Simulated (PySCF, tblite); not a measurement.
# C₁₀H₇N: geometry, infrared bands and NMR shifts

Wanted: the infrared bands and NMR shifts of C₁₀H₇N (`N#Cc1cccc2c1C=CC2`), by calculation.

The runs use tblite 0.8.0 and PySCF 2.14.0, with density-fitted response routines of our own; the level of theory stands in each step. All values are computed, except where a source is named. Atoms are numbered from 0 throughout.

### 1 Starting geometry

18 atoms, charge 0, multiplicity 1; geometry from: force field or distance geometry start.

Bonds of the start (Å): N0–C1 1.15, C1–C2 1.44, C2–C3 1.37, C3–C4 1.38, C4–C5 1.37, C5–C6 1.38, C6–C7 1.39, C7–C8 1.48, C8–C9 1.32, C9–C10 1.51, C7–C2 1.40, C10–C6 1.51, C3–H11 1.08, C4–H12 1.07, C5–H13 1.07, C8–H14 1.09, C9–H15 1.08, C10–H16 1.11, C10–H17 1.11.

### 2 Optimising the geometry with GFN2-xTB

Job settings and geometry (Å):

```
{"job": {"kind": "relax", "xc": "GFN2-xTB", "basis": "xTB"}, "charge": 0, "multiplicity": 1}
N      1.288100     3.689400    -0.070000
C      1.186700     2.541700    -0.063900
C      1.105500     1.101300    -0.049900
C      2.215000     0.308300    -0.122100
C      2.058500    -1.065800    -0.101800
C      0.828000    -1.669100    -0.050000
C     -0.288000    -0.852100     0.009400
C     -0.166800     0.528800     0.015300
C     -1.513000     1.131200     0.083600
C     -2.435400     0.181800     0.131600
C     -1.764000    -1.165700     0.087000
H      3.211400     0.712600    -0.162500
H      2.923900    -1.694400    -0.146100
H      0.691600    -2.726100    -0.045400
H     -1.725900     2.195400     0.098100
H     -3.510000     0.278100     0.195600
H     -2.019800    -1.751100     0.989500
H     -2.094600    -1.738100    -0.810100
```

The run is started by

```bash
OMP_NUM_THREADS=1 python probes_run.py task.json out
```

This one command runs all jobs of the session in turn.

Standard output:

```text
step      E/eV     max force
  0    -757.57369    2.342
  1    -757.67292    0.748
  2    -757.68830    1.668
  3    -757.69700    1.011
  4    -757.70837    0.260
  5    -757.71167    0.152
  6    -757.71526    0.174
  7    -757.71732    0.102
  8    -757.71818    0.056
  9    -757.71871    0.055
 10    -757.71906    0.054
 11    -757.71938    0.048
 12    -757.71958    0.030
 13    -757.71969    0.027
 14    -757.71977    0.024
 15    -757.71984    0.019
 16    -757.71989    0.020
 17    -757.71994    0.018
 18    -757.72000    0.018
 19    -757.72006    0.021
 20    -757.72013    0.019
 21    -757.72019    0.017
 22    -757.72024    0.018
 23    -757.72029    0.013
 24    -757.72031    0.014
 25    -757.72033    0.014
 26    -757.72036    0.012
 27    -757.72038    0.013
 28    -757.72041    0.012
 29    -757.72042    0.009
```

Along the way:

```tsv
step	energy from step 0 (eV)	largest force (eV/Å)
0	0.0000	2.3425
1	-0.0992	0.7480
2	-0.1146	1.6684
3	-0.1233	1.0111
4	-0.1347	0.2598
5	-0.1380	0.1522
6	-0.1416	0.1739
7	-0.1436	0.1022
8	-0.1445	0.0565
9	-0.1450	0.0549
10	-0.1454	0.0539
11	-0.1457	0.0477
12	-0.1459	0.0297
13	-0.1460	0.0273
14	-0.1461	0.0239
15	-0.1461	0.0192
16	-0.1462	0.0197
17	-0.1462	0.0185
18	-0.1463	0.0178
19	-0.1464	0.0212
20	-0.1464	0.0185
21	-0.1465	0.0169
22	-0.1465	0.0176
23	-0.1466	0.0130
24	-0.1466	0.0139
25	-0.1466	0.0144
26	-0.1467	0.0122
27	-0.1467	0.0133
28	-0.1467	0.0121
29	-0.1467	0.0091
```

Distances of close pairs at the start and the end, largest changes first:

```tsv
bond	before (Å)	after (Å)	change (Å)
C1–C2	1.443	1.411	-0.032
C2–C3	1.366	1.397	+0.032
C7–C8	1.476	1.446	-0.030
C10–H17	1.114	1.093	-0.021
C4–C5	1.371	1.392	+0.020
C6–C7	1.386	1.404	+0.017
C5–H13	1.066	1.080	+0.014
C8–C9	1.325	1.339	+0.014
```

The next job starts from the end point, and lists it.

### 3 Vibrational analysis with GFN2-xTB

Job settings and geometry (Å):

```
{"job": {"kind": "ir", "xc": "GFN2-xTB", "basis": "xTB"}, "charge": 0, "multiplicity": 1}
N      1.333151     3.683425    -0.068028
C      1.219836     2.541851    -0.060572
C      1.076709     1.138012    -0.053571
C      2.198182     0.306585    -0.112095
C      2.054072    -1.068957    -0.107713
C      0.795352    -1.659113    -0.045269
C     -0.317248    -0.847498     0.013278
C     -0.188577     0.550163     0.010909
C     -1.508206     1.137845     0.082980
C     -2.421630     0.160035     0.126443
C     -1.773255    -1.189572     0.085855
H      3.181467     0.750961    -0.162057
H      2.933577    -1.693846    -0.153494
H      0.698216    -2.734985    -0.042952
H     -1.688490     2.197655     0.098023
H     -3.488460     0.280813     0.183492
H     -2.011953    -1.779049     0.974411
H     -2.101502    -1.768008    -0.781297
```

Standard output:

```text
mode    cm-1     km/mol
  1     106.0      1.49
  2     117.1      5.21
  3     187.8      0.60
  4     203.3      4.58
  5     354.8      0.66
  6     364.9      2.39
  7     386.6     16.31
  8     427.9      0.06
  9     517.7      0.26
 10     522.3      3.65
 11     567.4      3.78
 12     591.1      1.04
 13     639.6      0.11
 14     682.8      0.02
 15     758.6      8.62
 16     780.0      2.56
 17     801.3     27.34
 18     857.5      0.71
 19     877.2      3.00
 20     894.8      0.01
 21     917.0      0.86
 22     922.8      0.07
 23     972.3      0.10
 24    1010.1     11.48
 25    1068.7      0.79
 26    1095.2      0.43
 27    1106.3      0.34
 28    1174.3      1.27
 29    1190.7      0.80
 30    1215.7      2.70
 31    1244.5     10.63
 32    1273.2     21.73
 33    1297.9      1.25
 34    1363.4      2.26
 35    1401.9     38.73
 36    1417.5      4.30
 37    1464.2      5.46
 38    1575.0      2.48
 39    1590.8      4.24
 40    1609.2     19.69
 41    2370.1    253.70
 42    2949.7     13.03
 43    2974.7     16.84
 44    3078.7      7.04
 45    3085.8     31.26
 46    3095.8     45.89
 47    3129.3     12.36
 48    3144.9     33.65
```

The strongest bands and the atoms that carry them (share of the mass-weighted mode):

```tsv
cm⁻¹	km/mol	atoms
801	27.3	H12 28 %, H11 20 %, H13 19 %, H15 10 %
1273	21.7	C6 21 %, C10 18 %, C2 14 %, C5 11 %
1402	38.7	H17 30 %, H16 30 %
1609	19.7	C9 37 %, C8 35 %
2370	253.7	C1 60 %, N0 39 %
3086	31.3	H11 49 %, H13 27 %, H12 16 %
3096	45.9	H12 46 %, H11 37 %
3145	33.6	H14 65 %, H15 27 %
```

### 4 Shielding tensors: PBE0/pcSseg-1

Same as in step 3 but for these lines:

```diff
@@ -1,2 +1,2 @@
-{"job": {"kind": "ir", "xc": "GFN2-xTB", "basis": "xTB"}, "charge": 0, "multiplicity": 1}
+{"job": {"kind": "nmr", "xc": "PBE0", "basis": "pcSseg-1"}, "charge": 0, "multiplicity": 1}
 N      1.333151     3.683425    -0.068028
```

Method: GIAO PBE0/pcSseg-1 NMR shielding, non-relativistic, gas phase.

Standard output:

```text
coarse grid: 16264 points
cycle   1  E = -439.3065104300  dE =  2.192e+00  |g| = 4.775e-01  |ddm| = 4.623e+00
cycle   2  E = -439.1953746997  dE =  1.111e-01  |g| = 8.789e-01  |ddm| = 1.515e+00
cycle   3  E = -439.3595906651  dE = -1.642e-01  |g| = 1.715e-01  |ddm| = 9.304e-01
cycle   4  E = -439.3664006372  dE = -6.810e-03  |g| = 4.550e-02  |ddm| = 2.193e-01
cycle   5  E = -439.3668243022  dE = -4.237e-04  |g| = 2.039e-02  |ddm| = 7.173e-02
cycle   6  E = -439.3669232368  dE = -9.893e-05  |g| = 4.487e-03  |ddm| = 2.114e-02
cycle   7  E = -439.3669280639  dE = -4.827e-06  |g| = 1.475e-03  |ddm| = 6.124e-03
final grid: 160680 points
cycle   8  E = -439.4306803963  dE = -4.257e-05  |g| = 7.865e-03  |ddm| = 7.144e-02
cycle   9  E = -439.4306742851  dE =  6.111e-06  |g| = 9.284e-03  |ddm| = 2.102e-02
cycle  10  E = -439.4306964985  dE = -2.221e-05  |g| = 1.792e-03  |ddm| = 1.188e-02
cycle  11  E = -439.4306973513  dE = -8.527e-07  |g| = 4.848e-04  |ddm| = 2.361e-03
cycle  12  E = -439.4306973997  dE = -4.841e-08  |g| = 2.234e-04  |ddm| = 6.481e-04
cycle  13  E = -439.4306974095  dE = -9.822e-09  |g| = 7.225e-05  |ddm| = 2.218e-04
cycle  14  E = -439.4306974106  dE = -1.089e-09  |g| = 1.948e-05  |ddm| = 7.242e-05
cycle  15  E = -439.4306974107  dE = -9.015e-11  |g| = 3.993e-06  |ddm| = 1.995e-05
converged SCF energy = -439.4306974107

GIAO shielding tensors (ppm)
atom      isotropic    diamagn.    paramagn.     s11        s22        s33       span
  0 N      -52.202     342.265    -394.467   -208.185   -176.619    228.197    436.382
  1 C       63.370     259.274    -195.904    -58.235    -44.694    293.040    351.275
  2 C       77.858     254.305    -176.447    -10.822     75.973    168.423    179.246
  3 C       49.211     247.080    -197.868    -57.673     32.029    173.278    230.950
  4 C       56.969     254.532    -197.563    -49.778     42.737    177.949    227.727
  5 C       54.369     248.228    -193.858    -46.656     34.875    174.889    221.544
  6 C       36.531     260.806    -224.275    -53.429      1.415    161.607    215.036
  7 C       31.601     252.459    -220.858    -58.253      1.505    151.552    209.805
  8 C       47.860     247.525    -199.665    -55.070     55.936    142.714    197.784
  9 C       40.619     256.701    -216.082    -67.401     39.810    149.449    216.850
 10 C      143.456     247.917    -104.462    133.744    137.422    159.201     25.456
 11 H       23.816      29.367      -5.551     20.017     23.692     27.738      7.721
 12 H       24.179      29.160      -4.981     20.410     25.181     26.947      6.537
 13 H       23.836      31.278      -7.442     19.696     24.002     27.810      8.114
 14 H       24.121      31.664      -7.543     21.095     23.384     27.883      6.788
 15 H       24.656      30.315      -5.659     22.790     24.727     26.452      3.662
 16 H       28.111      28.427      -0.316     22.824     27.039     34.471     11.647
 17 H       28.112      28.421      -0.309     22.842     27.021     34.473     11.631
```

Run time: 2.8 min. Hardware: 1 thread of Intel Xeon at 2.50GHz, shared host; peak memory 0.9 GiB.

Shifts follow as δ = σ(reference) − σ, with reference shieldings (ppm) from runs at the same level and on the same kind of geometry: 1H TMS 31.72, 13C TMS 186.9, 15N NH3 267.7. The references are single molecules in the gas phase, so shifts against H2O, NH3 or PH3 are not on the usual liquid scales. Atoms listed in one row are averaged.

```tsv
atoms	environment	σ (ppm)	δ (ppm)	δ scaled to CDCl3
C7	substituted aromatic carbon	31.6	155.3	149.7
C6	substituted aromatic carbon	36.5	150.4	144.9
C9	alkene CH	40.6	146.3	140.9
C8	alkene CH	47.9	139.1	133.8
C3	aromatic CH	49.2	137.7	132.5
C5	aromatic CH	54.4	132.6	127.5
C4	aromatic CH	57.0	130.0	124.9
C1	nitrile carbon	63.4	123.6	118.7
C2	substituted aromatic carbon	77.9	109.1	104.5
C10	sp3 CH2 on an aromatic ring	143.5	43.5	40.5
H11	hydrogen on an aromatic CH	23.82	7.90	7.55
H13	hydrogen on an aromatic CH	23.84	7.88	7.54
H14	hydrogen on an alkene CH	24.12	7.60	7.27
H12	hydrogen on an aromatic CH	24.18	7.54	7.21
H15	hydrogen on an alkene CH	24.66	7.06	6.76
H16, H17	hydrogen on an sp3 CH2 on an aromatic ring	28.11	3.61	3.50
N0	nitrile nitrogen	-52.2	319.9	–
```

The scaled column applies a straight-line fit of computed shieldings to shifts measured in CDCl3 (root-mean-square error 0.16 ppm for H, 1.9 ppm for C).

Charges from the same density, by scheme (e):

```tsv
atoms	Mulliken	IAO	Hirshfeld	ESP fit
N0	-0.25	-0.25	-0.23	-0.50
C1	0.10	0.14	0.08	0.50
C2	-0.16	-0.07	0.00	-0.29
C3	0.03	-0.13	-0.04	-0.16
C4	-0.07	-0.16	-0.05	-0.15
C5	0.00	-0.14	-0.04	-0.26
C6	-0.32	0.01	0.01	0.14
C7	0.01	0.01	0.01	0.33
C8	0.03	-0.17	-0.05	-0.47
C9	-0.14	-0.13	-0.03	-0.01
C10	0.00	-0.28	-0.07	-0.32
```

Mayer bond orders: N0–C1 3.01, C1–C2 1.06, C2–C3 1.39, C3–C4 1.46, C4–C5 1.40, C5–C6 1.46, C6–C7 1.33, C7–C8 1.13, C8–C9 1.75, C9–C10 1.07, C7–C2 1.24, C10–C6 1.03.

Ring of atoms C2, C3, C4, C5, C6, C7: NICS(0) -8.6, NICS(1) -11.1, NICS(1)zz -26.8 ppm.

Ring of atoms C6, C7, C8, C9, C10: NICS(0) -0.8, NICS(1) -4.7, NICS(1)zz -7.1 ppm.

### 5 Summary of results

| quantity | value |
| --- | --- |
| strongest single infrared mode (GFN2-xTB) | 2370 cm⁻¹, 254 km/mol |
| zero-point energy (GFN2-xTB) | 84.9 kcal/mol |
| 13C shifts against TMS (PBE0/pcSseg-1) | 155.3, 150.4, 146.3, 139.1, 137.7, 132.6, 130.0, 123.6, 109.1, 43.5 ppm |
| 1H shifts against TMS (PBE0/pcSseg-1) | 7.90, 7.88, 7.60, 7.54, 7.06, 3.61 ppm |
| 15N shifts against NH3 (PBE0/pcSseg-1) | 319.9 ppm |

**Reading.** Relaxing lowered the energy by 0.147 eV in 29 steps; the bonded pair that moved most is C1–C2 (with another pair as far), from 1.443 to 1.411 Å. All 48 modes are real, so the xTB geometry is a minimum. The strongest single mode, at 2370 cm⁻¹, moves mainly C1 and N0. GFN2-xTB is a fitted tight-binding method: band positions and strengths are rough. Its intensities can rank the bands wrongly. At PBE0/pcSseg-1: The largest span, 436 ppm, is at N0, where the paramagnetic term is -394 ppm. NICS(1)zz of -27 ppm above the planar ring from C2 marks a diatropic (aromatic) ring current.
